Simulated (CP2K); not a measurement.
# CH3BBrO (SMILES CO[B]Br): a chain of runs

We compute a structure relaxation (GFN1-xTB), then a short trajectory (GFN1-xTB) of CH3BBrO. 

The calculation is run with CP2K 2026.2.

4 further runs of the same task are left out: 1 that didn't finish, 3 set aside as unsound or not needed.

## (1) The system as given

CH3BBrO has 7 atoms, charge 0, and is taken as a doublet. As SMILES, `CO[B]Br`. The shape is that of a GFN2-xTB optimisation. This is one conformer, not always the lowest. The run starts from this shape.

Bond lengths: C1–O2 1.427 Å, O2–B3 1.293 Å, B3–Br4 1.928 Å, C1–H5 1.091 Å, C1–H6 1.093 Å, C1–H7 1.090 Å. Angles: C1–O2–B3 132.2°, O2–B3–Br4 124.2°, O2–C1–H5 108.1°, O2–C1–H6 110.8°, O2–C1–H7 108.0°, H5–C1–H6 110.2°, H5–C1–H7 109.5°, H6–C1–H7 110.2°.

## (2) A geometry optimisation at GFN1-xTB (run 1)

molecule.xyz reads:

```xyz
7

C     -0.186300     0.811500     0.083640
O      0.587000    -0.055610    -0.744790
B      0.767890    -1.335820    -0.730760
Br    -0.042760    -2.531040     0.546050
H     -0.950840     1.280380    -0.536960
H     -0.652820     0.253390     0.899560
H      0.477840     1.577200     0.483270
```

calc.inp reads:

```
&FORCE_EVAL
  METHOD QUICKSTEP
  &DFT
    CHARGE 0
    MULTIPLICITY 2
    SPIN_POLARIZED T
    &QS
      METHOD XTB
      EPS_DEFAULT 1.0E-10
      &XTB
        GFN_TYPE 1
        CHECK_ATOMIC_CHARGES F
      &END
    &END
    &POISSON
      PERIODIC NONE
      POISSON_SOLVER ANALYTIC
    &END
    &SCF
      SCF_GUESS ATOMIC
      EPS_SCF 1.0E-07
      MAX_SCF 150
      ADDED_MOS 8
      &DIAGONALIZATION
        ALGORITHM STANDARD
      &END
      &MIXING
        METHOD BROYDEN_MIXING
        ALPHA 0.2
        NBUFFER 8
      &END
      &SMEAR ON
        METHOD FERMI_DIRAC
        ELECTRONIC_TEMPERATURE [K] 300
      &END
    &END
    &PRINT
      &MOMENTS
        PERIODIC F
        REFERENCE COM
        MAX_MOMENT 1
      &END
      &MULLIKEN OFF
      &END
      &HIRSHFELD OFF
      &END
    &END
  &END
  &SUBSYS
    &CELL
      ABC [angstrom] 13.7 16.1 13.6
      PERIODIC NONE
    &END
    &TOPOLOGY
      COORD_FILE_NAME molecule.xyz
      COORD_FILE_FORMAT XYZ
      &CENTER_COORDINATES
      &END
    &END
  &END
&END

&MOTION
  &GEO_OPT
    OPTIMIZER BFGS
    MAX_ITER 100
    MAX_FORCE 4.5E-04
    RMS_FORCE 3.0E-04
  &END
  &PRINT
    &TRAJECTORY
      &EACH
        GEO_OPT 1
      &END
    &END
    &FORCES ON
      &EACH
        GEO_OPT 1
      &END
    &END
    &RESTART OFF
    &END
    &RESTART_HISTORY OFF
    &END
  &END
&END

&GLOBAL
  PROJECT_NAME calc
  RUN_TYPE GEO_OPT
  PRINT_LEVEL LOW
&END
```

Started as:

```console
$ OMP_NUM_THREADS=1 cp2k.psmp calc.inp > calc.out
```

Output:

```text
CP2K| version string:                                       CP2K version 2026.2
[...]
 GLOBAL| Method name                                                        CP2K
[...]
 GLOBAL| Run type                                                        GEO_OPT
[...]
                             - Atoms:                                          7
[...]
                             - Spherical basis functions:                     27
[...]
 Number of electrons:                                                         12
[...]
     1 NoMix/Diag. 0.20E+00    0.0     0.53799977       -13.5982974868 -1.36E+01
[...]
  *** SCF run converged in    45 steps ***
[...]
 ENERGY| Total FORCE_EVAL ( QS ) energy [hartree]            -13.710735980682518
[...]
 OPT| Step number                                                              0
[...]
 OPT| Total energy [hartree]                                      -13.7107359807
[...]
 OPT| Step number                                                              4
[...]
 OPT| Total energy [hartree]                                      -13.7123605705
[...]
 OPT| Step number                                                              5
[...]
 OPT| Total energy [hartree]                                      -13.7123619495
[...]
 ***                    GEOMETRY OPTIMIZATION COMPLETED                      ***
[...]
    20 Broy./Diag. 0.20E+00    0.0     0.00000006       -13.7123620522 -8.88E-08
  *** SCF run converged in    20 steps ***
[...]
  Fermi energy:                                                -0.32035369398094
[...]
 TB_DIPOLE| Moment [Debye]         -0.31519769       1.00818677       0.20421985
 TB_DIPOLE| Derivative [a.u.]       0.00000000       0.00000000       0.00000000
 ENERGY| Total FORCE_EVAL ( QS ) energy [hartree]            -13.712362052237060
[...]
```

Wall time 0.7 s (1 thread of Arm Neoverse V1, shared host).

## (3) Molecular dynamics at GFN1-xTB (LANGEVIN dynamics) (run 2)

molecule.xyz reads:

```xyz
7

C      6.757109     9.349319     6.800877
O      7.530192     8.482132     5.972775
B      7.723736     7.174150     5.976336
Br     6.889966     5.963445     7.288510
H      5.981946     9.822070     6.191576
H      6.293405     8.778552     7.613215
H      7.413981    10.118772     7.215027
```

calc.inp reads:

```
&GLOBAL
  PROJECT calc
  RUN_TYPE MD
  PRINT_LEVEL LOW
  SEED 2304
&END GLOBAL

&FORCE_EVAL
  METHOD Quickstep
  &DFT
    CHARGE 0
    MULTIPLICITY 2
    UKS T
    &QS
      METHOD XTB
      EPS_DEFAULT 1.0E-10
      &XTB
        GFN_TYPE 1
        CHECK_ATOMIC_CHARGES F
      &END XTB
    &END QS
    &POISSON
      PERIODIC NONE
      POISSON_SOLVER ANALYTIC
    &END POISSON
    &SCF
      SCF_GUESS ATOMIC
      EPS_SCF 1.0E-07
      MAX_SCF 150
      ADDED_MOS 8
      &DIAGONALIZATION
        ALGORITHM STANDARD
      &END DIAGONALIZATION
      &MIXING
        METHOD BROYDEN_MIXING
        ALPHA 0.2
        NBUFFER 8
      &END MIXING
      &SMEAR ON
        METHOD FERMI_DIRAC
        ELECTRONIC_TEMPERATURE [K] 300
      &END SMEAR
    &END SCF
    &PRINT
      &MOMENTS
        PERIODIC F
        REFERENCE COM
        MAX_MOMENT 1
      &END MOMENTS
      &MULLIKEN OFF
      &END MULLIKEN
      &HIRSHFELD OFF
      &END HIRSHFELD
    &END PRINT
  &END DFT
  &SUBSYS
    &CELL
      ABC [angstrom] 13.7 16.2 13.6
      PERIODIC NONE
    &END CELL
    &TOPOLOGY
      COORD_FILE_NAME molecule.xyz
      COORD_FILE_FORMAT XYZ
      &CENTER_COORDINATES
      &END CENTER_COORDINATES
    &END TOPOLOGY
  &END SUBSYS
&END FORCE_EVAL

&MOTION
  &MD
    ENSEMBLE LANGEVIN
    STEPS 80
    TIMESTEP 0.25
    TEMPERATURE 500
    &LANGEVIN
      GAMMA 0.01
    &END LANGEVIN
  &END MD
  &PRINT
    &TRAJECTORY
      &EACH
        MD 1
      &END EACH
    &END TRAJECTORY
    &FORCES ON
      &EACH
        MD 1
      &END EACH
    &END FORCES
    &RESTART OFF
    &END RESTART
    &RESTART_HISTORY OFF
    &END RESTART_HISTORY
  &END PRINT
&END MOTION
```

Started as:

```console
$ OMP_NUM_THREADS=1 cp2k.psmp -i calc.inp -o calc.out
```

Output:

```text
CP2K| version string:                                       CP2K version 2026.2
[...]
 GLOBAL| Method name                                                        CP2K
[...]
 GLOBAL| Run type                                                             MD
[...]
                             - Atoms:                                          7
[...]
                             - Spherical basis functions:                     27
[...]
 Number of electrons:                                                         12
[...]
     1 NoMix/Diag. 0.20E+00    0.0     0.57465438       -13.5907848560 -1.36E+01
[...]
  *** SCF run converged in    55 steps ***
[...]
 ENERGY| Total FORCE_EVAL ( QS ) energy [hartree]            -13.712361713854877
[...]
 MD| Step number                                                               1
[...]
    15 Broy./Diag. 0.20E+00    0.0     0.00000009       -13.7073806831 -1.74E-06
  *** SCF run converged in    15 steps ***
[...]
  Fermi energy:                                                -0.32674193800436
[...]
 TB_DIPOLE| Moment [Debye]         -0.00808833       0.85076230       0.46678464
 TB_DIPOLE| Derivative [a.u.]       0.00018648      -0.00012615      -0.00001897
 ENERGY| Total FORCE_EVAL ( QS ) energy [hartree]            -13.707380667856667
[...]
 MD| Temperature [K]                             335.204284           393.117078
[...]
```

It took 5.1 s on 1 thread of Arm Neoverse V1, shared host.

## (4) What came out

```
       quantity                                   value
run 1, GFN1-xTB  no result (the spin typed was ignored)
run 2, GFN1-xTB  no result (the spin typed was ignored)
```

In words: 2 of the 2 runs ended normally but are set aside, since settings or state are in doubt.
